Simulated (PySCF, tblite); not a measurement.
# C₆H₉FGe: geometry, infrared bands and NMR shifts

What infrared bands and NMR shifts should C₆H₉FGe (`C#[C][Ge@H]([CH2]F)[CH2]C=C`) show?

The runs use tblite 0.8.0 and PySCF 2.14.0, with density-fitted response routines of our own; the level of theory stands in each step. All values are computed, except where a source is named. Atoms are numbered from 0 throughout.

## 1. The starting structure

17 atoms, charge 0, multiplicity 1; geometry from: force field or distance geometry start.

Bonds of the start (Å): C0–C1 1.22, C1–Ge2 1.87, Ge2–C3 1.96, C3–F4 1.39, Ge2–C5 1.96, C5–C6 1.50, C6–C7 1.33, C0–H8 1.06, Ge2–H9 1.55, C3–H10 1.10, C3–H11 1.10, C5–H12 1.12, C5–H13 1.11, C6–H14 1.09, C7–H15 1.08, C7–H16 1.09.

## 2. Geometry optimisation with GFN2-xTB

Job settings and geometry (Å):

```
{"job": {"kind": "relax", "xc": "GFN2-xTB", "basis": "xTB"}, "charge": 0, "multiplicity": 1}
C      3.360600    -1.510800     0.226400
C      2.303100    -1.017900    -0.138000
Ge     0.677000    -0.262300    -0.682200
C      0.936300     1.629300    -1.109100
F      1.377000     2.282700     0.036000
C     -0.648700    -0.429800     0.745200
C     -1.944000     0.208400     0.349900
C     -2.726700    -0.328100    -0.577000
H      4.273900    -1.937500     0.540700
H      0.153500    -0.998500    -1.944400
H      1.691000     1.715900    -1.907400
H     -0.025500     2.062300    -1.437100
H     -0.249200     0.082900     1.658800
H     -0.792800    -1.503200     0.986100
H     -2.269400     1.118100     0.864100
H     -2.449500    -1.244400    -1.082900
H     -3.673600     0.145100    -0.833100
```

Launch:

```sh
> OMP_NUM_THREADS=1 python probes_run.py task.json out
```

The driver reads the jobs from task.json and runs them one after another.

Output:

```text
step      E/eV     max force
  0    -651.79509    2.513
  1    -651.76373    6.004
  2    -651.89519    0.395
  3    -651.90850    0.333
  4    -651.92469    0.377
  5    -651.92969    0.223
  6    -651.93468    0.184
  7    -651.93885    0.205
  8    -651.94164    0.160
  9    -651.94386    0.097
 10    -651.94483    0.070
 11    -651.94527    0.050
 12    -651.94557    0.048
 13    -651.94589    0.052
 14    -651.94617    0.048
 15    -651.94642    0.041
 16    -651.94666    0.045
 17    -651.94691    0.043
 18    -651.94719    0.053
 19    -651.94755    0.053
 20    -651.94800    0.063
 21    -651.94855    0.073
 22    -651.94917    0.067
 23    -651.94985    0.086
 24    -651.95058    0.083
 25    -651.95138    0.085
 26    -651.95222    0.090
 27    -651.95310    0.097
 28    -651.95407    0.128
 29    -651.95511    0.113
 30    -651.95608    0.095
 31    -651.95687    0.084
 32    -651.95759    0.110
 33    -651.95844    0.140
 34    -651.95935    0.120
 35    -651.96011    0.073
 36    -651.96074    0.068
 37    -651.96145    0.101
 38    -651.96226    0.153
 39    -651.96333    0.154
 40    -651.96441    0.082
 41    -651.96553    0.074
 42    -651.96595    0.080
 43    -651.96715    0.091
 44    -651.96773    0.065
 45    -651.96816    0.072
 46    -651.96856    0.073
 47    -651.96916    0.080
 48    -651.97045    0.098
 49    -651.97129    0.081
 50    -651.97215    0.078
 51    -651.97289    0.104
 52    -651.97353    0.110
 53    -651.97448    0.125
 54    -651.97542    0.085
 55    -651.97689    0.063
 56    -651.97735    0.078
 57    -651.97821    0.065
 58    -651.97865    0.050
 59    -651.97903    0.048
 60    -651.97937    0.044
 61    -651.97969    0.038
 62    -651.97992    0.030
 63    -651.98010    0.037
 64    -651.98029    0.039
 65    -651.98052    0.049
 66    -651.98080    0.059
 67    -651.98111    0.054
 68    -651.98143    0.044
 69    -651.98173    0.041
 70    -651.98200    0.037
 71    -651.98221    0.045
 72    -651.98238    0.039
 73    -651.98252    0.027
 74    -651.98266    0.028
 75    -651.98274    0.025
 76    -651.98285    0.021
 77    -651.98293    0.015
 78    -651.98297    0.013
 79    -651.98299    0.009
```

Step by step: (not every step is listed) (the energy doesn't fall at every step)

| step | energy from step 0 (eV) | largest force (eV/Å) |
| --- | --- | --- |
| 0 | 0.0000 | 2.5131 |
| 1 | 0.0314 | 6.0039 |
| 2 | -0.1001 | 0.3953 |
| 3 | -0.1134 | 0.3326 |
| 4 | -0.1296 | 0.3775 |
| 5 | -0.1346 | 0.2227 |
| 6 | -0.1396 | 0.1837 |
| 7 | -0.1438 | 0.2048 |
| 8 | -0.1466 | 0.1599 |
| 14 | -0.1511 | 0.0485 |
| 20 | -0.1529 | 0.0631 |
| 26 | -0.1571 | 0.0904 |
| 32 | -0.1625 | 0.1097 |
| 38 | -0.1672 | 0.1528 |
| 44 | -0.1726 | 0.0645 |
| 50 | -0.1771 | 0.0781 |
| 56 | -0.1823 | 0.0777 |
| 62 | -0.1848 | 0.0301 |
| 68 | -0.1863 | 0.0437 |
| 74 | -0.1876 | 0.0276 |
| 75 | -0.1877 | 0.0246 |
| 76 | -0.1878 | 0.0211 |
| 77 | -0.1878 | 0.0153 |
| 78 | -0.1879 | 0.0134 |
| 79 | -0.1879 | 0.0093 |

Distances of close pairs at the start and the end, largest changes first:

| bond | before (Å) | after (Å) | change (Å) |
| --- | --- | --- | --- |
| Ge2–C3 | 1.956 | 2.001 | +0.045 |
| Ge2–C5 | 1.955 | 1.997 | +0.042 |
| Ge2–H9 | 1.552 | 1.514 | -0.038 |
| C1–Ge2 | 1.874 | 1.907 | +0.033 |
| C5–H12 | 1.121 | 1.092 | -0.029 |
| C0–C1 | 1.222 | 1.203 | -0.019 |
| C5–H13 | 1.109 | 1.091 | -0.019 |
| C7–H16 | 1.089 | 1.077 | -0.012 |

The final coordinates are the input of the step that follows.

## 3. Vibrational analysis with GFN2-xTB

Job settings and geometry (Å):

```
{"job": {"kind": "ir", "xc": "GFN2-xTB", "basis": "xTB"}, "charge": 0, "multiplicity": 1}
C      3.426989    -1.458434     0.276372
C      2.391516    -1.018868    -0.150192
Ge     0.748042    -0.275901    -0.768521
C      1.040292     1.677034    -1.094706
F      1.150996     2.308228     0.126638
C     -0.693832    -0.533603     0.588803
C     -1.929228     0.193495     0.194047
C     -3.010821    -0.382500    -0.300500
H      4.336750    -1.846502     0.638718
H      0.423546    -0.929161    -2.094901
H      1.959274     1.887033    -1.646113
H      0.197217     2.138451    -1.614822
H     -0.312651    -0.149825     1.537375
H     -0.887526    -1.600947     0.700860
H     -1.895694     1.268951     0.319140
H     -3.071140    -1.451107    -0.433323
H     -3.880728     0.185685    -0.582880
```

Output:

```text
mode    cm-1     km/mol
  1      28.0      0.83
  2      46.8      3.16
  3      55.3      0.31
  4      79.2      0.39
  5     101.0      1.69
  6     127.7      0.87
  7     203.2      2.30
  8     237.0      2.18
  9     269.1     15.76
 10     292.6     41.49
 11     399.8      9.87
 12     487.2     20.61
 13     523.0     38.31
 14     540.1      5.13
 15     604.9     90.13
 16     649.8     71.24
 17     672.4     23.33
 18     684.9     26.28
 19     686.3     75.68
 20     725.4    105.94
 21     788.2     68.39
 22     885.9     15.90
 23     949.1     15.11
 24    1010.7     61.98
 25    1016.8     13.65
 26    1039.6     14.24
 27    1158.8     39.26
 28    1179.8      8.20
 29    1186.5     19.10
 30    1238.1     10.46
 31    1291.0      3.70
 32    1406.6      5.34
 33    1422.4      0.73
 34    1436.4      1.89
 35    1705.9     24.16
 36    1911.9    405.25
 37    2180.1     18.19
 38    2942.1     30.99
 39    2949.8     18.42
 40    2951.8     27.24
 41    2969.6     25.40
 42    3042.7     33.00
 43    3091.7     26.34
 44    3123.4     49.76
 45    3342.2      0.24
```

Which atoms move in the most intense modes:

| cm⁻¹ | km/mol | atoms |
| --- | --- | --- |
| 605 | 90.1 | H9 65 % |
| 650 | 71.2 | H9 57 %, H8 18 % |
| 686 | 75.7 | H8 45 %, H9 14 % |
| 725 | 105.9 | H11 29 %, H10 27 %, C3 20 %, H9 13 % |
| 788 | 68.4 | C5 26 %, H12 26 %, H13 23 %, H9 11 % |
| 1011 | 62.0 | C3 53 %, F4 41 % |
| 1912 | 405.2 | H9 99 % |
| 3123 | 49.8 | H16 72 %, H15 18 % |

## 4. Shielding tensors: PBE0/pcSseg-1

The job, as its differences from that of step 3:

```diff
@@ -1,2 +1,2 @@
-{"job": {"kind": "ir", "xc": "GFN2-xTB", "basis": "xTB"}, "charge": 0, "multiplicity": 1}
+{"job": {"kind": "nmr", "xc": "PBE0", "basis": "pcSseg-1"}, "charge": 0, "multiplicity": 1}
 C      3.426989    -1.458434     0.276372
```

Method: GIAO PBE0/pcSseg-1 NMR shielding, non-relativistic, gas phase.

Output:

```text
coarse grid: 66048 points
cycle   1  E = -2409.7737413702  dE =  9.998e-02  |g| = 1.047e+00  |ddm| = 3.942e+00
cycle   2  E = -2409.7119667842  dE =  6.177e-02  |g| = 1.189e+00  |ddm| = 1.478e+00
cycle   3  E = -2409.8936489869  dE = -1.817e-01  |g| = 1.360e-01  |ddm| = 8.958e-01
cycle   4  E = -2409.8959400130  dE = -2.291e-03  |g| = 6.497e-02  |ddm| = 1.154e-01
cycle   5  E = -2409.8965901619  dE = -6.501e-04  |g| = 1.744e-02  |ddm| = 4.521e-02
cycle   6  E = -2409.8966496351  dE = -5.947e-05  |g| = 7.609e-03  |ddm| = 1.543e-02
cycle   7  E = -2409.8966634773  dE = -1.384e-05  |g| = 1.271e-03  |ddm| = 6.248e-03
cycle   8  E = -2409.8966638359  dE = -3.586e-07  |g| = 3.422e-04  |ddm| = 1.317e-03
final grid: 140240 points
cycle   9  E = -2409.8966866965  dE = -1.496e-08  |g| = 4.710e-04  |ddm| = 1.841e-03
cycle  10  E = -2409.8966866097  dE =  8.682e-08  |g| = 7.427e-04  |ddm| = 1.005e-03
cycle  11  E = -2409.8966867531  dE = -1.434e-07  |g| = 8.789e-05  |ddm| = 6.249e-04
cycle  12  E = -2409.8966867549  dE = -1.825e-09  |g| = 1.795e-05  |ddm| = 7.440e-05
cycle  13  E = -2409.8966867550  dE = -6.185e-11  |g| = 6.373e-06  |ddm| = 1.549e-05
converged SCF energy = -2409.8966867550

GIAO shielding tensors (ppm)
atom      isotropic    diamagn.    paramagn.     s11        s22        s33       span
  0 C       83.211     260.453    -177.243     -3.170     -0.103    252.905    256.074
  1 C       98.738     267.443    -168.705     -0.928      4.664    292.478    293.406
  2 Ge    1458.466    2753.702   -1295.236   1381.838   1443.749   1549.810    167.972
  3 C      105.148     245.116    -139.968     54.763     84.534    176.148    121.386
  4 F      464.633     475.024     -10.391    400.847    491.053    501.999    101.151
  5 C      161.166     249.814     -88.649    137.316    156.785    189.396     52.079
  6 C       45.007     256.009    -211.002    -78.023     50.461    162.582    240.605
  7 C       65.193     252.541    -187.347    -47.954     86.767    156.767    204.721
  8 H       29.830      33.495      -3.665     24.403     24.570     40.518     16.115
  9 H       27.364      28.138      -0.773     20.953     22.440     38.700     17.746
 10 H       26.396      27.304      -0.908     21.745     26.655     30.788      9.043
 11 H       26.501      29.113      -2.612     22.282     26.574     30.647      8.364
 12 H       29.206      31.038      -1.832     25.158     28.068     34.391      9.233
 13 H       29.423      31.571      -2.148     24.845     28.650     34.774      9.929
 14 H       25.368      31.729      -6.361     22.783     23.805     29.517      6.733
 15 H       26.267      30.622      -4.356     22.550     25.276     30.974      8.424
 16 H       26.411      28.309      -1.898     23.231     25.223     30.779      7.548
```

Wall time 41 s (1 thread of Arm Neoverse V1, shared host); peak memory 0.86 GiB.

The references, computed at this level on geometries of the same kind, shield at (ppm): 1H TMS 31.72, 13C TMS 186.9, 19F CFCl3 170.9, 73Ge GeMe4 1331. Their shielding less the atom's gives the shift. The references are single molecules in the gas phase, so shifts against H2O, NH3, PH3, H3PO4 or CFCl3 are not on the usual liquid scales and can be off by tens of ppm.

| atoms | environment | σ (ppm) | δ (ppm) |
| --- | --- | --- | --- |
| C6 | alkene CH | 45.0 | 141.9 |
| C7 | terminal =CH2 carbon | 65.2 | 121.7 |
| C0 | terminal alkyne carbon | 83.2 | 103.7 |
| C1 | alkyne carbon | 98.7 | 88.2 |
| C3 | sp3 CH2 bonded to F and Ge | 105.1 | 81.8 |
| C5 | allylic sp3 CH2 bonded to Ge | 161.2 | 25.8 |
| H14 | hydrogen on an alkene CH | 25.37 | 6.35 |
| H15 | hydrogen on a terminal =CH2 carbon | 26.27 | 5.45 |
| H10 | hydrogen on an sp3 CH2 bonded to F and Ge | 26.40 | 5.32 |
| H16 | hydrogen on a terminal =CH2 carbon | 26.41 | 5.31 |
| H11 | hydrogen on an sp3 CH2 bonded to F and Ge | 26.50 | 5.22 |
| H9 | hydrogen on a germanium bonded to 3 C | 27.36 | 4.35 |
| H12 | hydrogen on an allylic sp3 CH2 bonded to Ge | 29.21 | 2.51 |
| H13 | hydrogen on an allylic sp3 CH2 bonded to Ge | 29.42 | 2.29 |
| H8 | hydrogen on a terminal alkyne carbon | 29.83 | 1.89 |
| Ge2 | germanium bonded to 3 C, H | 1458 | -128 |
| F4 | fluorine on an sp3 carbon | 464.6 | -293.7 |

Charges from the same density, by scheme (e):

| atoms | Mulliken | IAO | Hirshfeld | ESP fit |
| --- | --- | --- | --- | --- |
| C0 | -0.31 | -0.20 | -0.10 | -0.29 |
| C1 | -0.17 | -0.30 | -0.16 | -0.25 |
| Ge2 | 0.74 | 0.80 | 0.39 | 0.57 |
| C3 | -0.08 | -0.20 | -0.06 | -0.13 |
| F4 | -0.34 | -0.32 | -0.13 | -0.20 |
| C5 | -0.42 | -0.49 | -0.14 | -0.32 |
| C6 | -0.25 | -0.13 | -0.04 | -0.06 |
| C7 | -0.14 | -0.33 | -0.11 | -0.52 |

Mayer bond orders: C0–C1 2.69, C1–Ge2 0.80, Ge2–C3 0.92, C3–F4 0.84, Ge2–C5 0.95, C5–C6 1.03, C6–C7 1.96.

## 5. What came out

```
                                 quantity                                                     value
strongest single infrared mode (GFN2-xTB)                                     1912 cm⁻¹, 405 km/mol
             zero-point energy (GFN2-xTB)                                             76.7 kcal/mol
   13C shifts against TMS (PBE0/pcSseg-1)                 141.9, 121.7, 103.7, 88.2, 81.8, 25.8 ppm
    1H shifts against TMS (PBE0/pcSseg-1)  6.35, 5.45, 5.32, 5.31, 5.22, 4.35, 2.51, 2.29, 1.89 ppm
73Ge shifts against GeMe4 (PBE0/pcSseg-1)                                                  -128 ppm
 19F shifts against CFCl3 (PBE0/pcSseg-1)                                                -293.7 ppm
```

What this shows: Relaxing lowered the energy by 0.188 eV in 79 steps; the close pair that moved most is Ge2–C3, from 1.956 to 2.001 Å. No mode is imaginary among the 45: a minimum at this level. The strongest single mode, at 1912 cm⁻¹, moves mainly H9. GFN2-xTB is a fitted tight-binding method: band positions and strengths are rough. Its intensities can rank the bands wrongly. The most deshielded carbon is C6 (alkene CH), at 141.9 ppm: the olefinic region. The most deshielded hydrogen is H14 (hydrogen on an alkene CH), at 6.35 ppm: a vinylic proton, deshielded by the sp2 carbon and the C=C anisotropy. At PBE0/pcSseg-1: The largest span, 293 ppm, is at C1, where the paramagnetic term is -169 ppm. Spin-orbit coupling is left out, which matters for shieldings and couplings at and beside the heavy atoms.
